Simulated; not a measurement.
# Aluminium, omega (AlB2-type) under r²SCAN: from relaxation to bulk modulus

Aim: take aluminium in the omega (AlB2-type) structure, relax it, solve it on a dense k-mesh, then scale the cell to 7 volumes from 88 to 112 % of the relaxed one and try a fit of the equation of state. Spin polarisation is left out. The k-meshes are 8×8×11 for the relaxation; 11×11×15 for the dense run; 9×9×13 for the volumes.

Program: an electronic-structure code. Level of theory: DFT r2SCAN, plane waves (500 eV) with PAW, scalar-relativistic; the PAW data stem from PBE, with regenerated cores. These are calculated values, not measurements.

### Step 1. Starting point

The structure is hexagonal, space group P6/mmm (No. 191). Conventional cell: a = 4.544 Å, b = 4.544 Å, c = 2.785 Å, α = 90.00°, β = 90.00°, γ = 120.00°. Around Al (site symmetry 6/mmm) lie 14 Al at 2.79 to 2.97 Å. Around Al (site symmetry -6m2) lie 11 Al at 2.62 to 2.97 Å.

As a file:

```
CELL_PARAMETERS angstrom
4.54395 0.00000 0.00000
-2.27197 3.93517 0.00000
0.00000 0.00000 2.78544
ATOMIC_POSITIONS crystal
Al 0.00000 0.00000 0.00000
Al 0.33333 0.66667 0.50000
Al 0.66667 0.33333 0.50000
```

### Step 2. Relaxation of the cell

input.yaml

```yaml
crystal:
  lattice:
    - [4.5439481664, 0.0, 0.0]
    - [-2.2719740832, 3.9351745456, 0.0]
    - [0.0, 0.0, 2.785440226]
  atoms:
    - { symbol: Al, position: [0.0, 0.0, 0.0] }
    - { symbol: Al, position: [0.3333333333, 0.6666666667, 0.5] }
    - { symbol: Al, position: [0.6666666667, 0.3333333333, 0.5] }
hamiltonian:
  xc: r2scan
  pseudopotentials:
    kind: paw
    paw:
      Al: "pseudopotentials/Al.paw"
basis:
  ecutwfc: 500
  fft_grid_basis: typed
kpoints:
  mp_grid: { grid: [8, 8, 11], shift: [0, 0, 0] }
magnetization:
  spin_polarized: false
scf:
  occupations: { method: fermi_dirac, width: 0.1 }
relax:
  max_steps: 60
  f_tol: 0.01
  cell: {}
```

The run is started by

```sh
dft run input.yaml --threads 1 --pin off --max-ram 3584MiB --backend cpu --events-out ev --progress --plain --runs-dir out
```

After this run come: Single point on a dense mesh; The cell scaled to 88 % of its volume; The cell scaled to 92 % of its volume; The cell scaled to 96 % of its volume; The cell scaled to 100 % of its volume; The cell scaled to 104 % of its volume; The cell scaled to 108 % of its volume; The cell scaled to 112 % of its volume.

Q: Predict the outcome of this session. Wanted: space group; conventional cell; volume; shortest distance; gap on the mesh; relative to fcc; V₀, B₀, B₀′.

**Answer**, as computed:

```
                      quantity                                   value
space group (spins left aside)                        P6/mmm (No. 191)
             conventional cell  a = 4.517 Å, c = 2.801 Å (c/a = 0.620)
                        volume                          16.499 Å³/atom
             shortest distance                                 2.608 Å
               gap on the mesh            none (levels filled in part)
               relative to fcc                           +141 meV/atom
                   V₀, B₀, B₀′             16.463 Å³/atom, 81 GPa, 4.5
```

From the guessed start the volume shrank by 0.6 % in 5 steps. Against the reference form of aluminium (fcc, computed apart with the same settings) it stands 141 meV/atom higher. Levels at the Fermi energy are filled in part, as in a metal. The fitted modulus is 81 GPa; letting shape and positions relax at each volume could only lower it. The symmetry was held, so the structure may be unstable against distortions that break it.

Run times: 9 timed runs behind this (inputs of 3 atoms) took 7.1 to 21 s of wall time each (median 11 s), on one thread of Intel Xeon Platinum 8259CL (Skylake/Cascade Lake). Among them: r2SCAN equation of state (7 runs), 7.1 to 12 s each; r2SCAN relaxation, 21 s. This isn't a like-for-like benchmark. The hosts were shared, so the times are rough. The program was a development build.
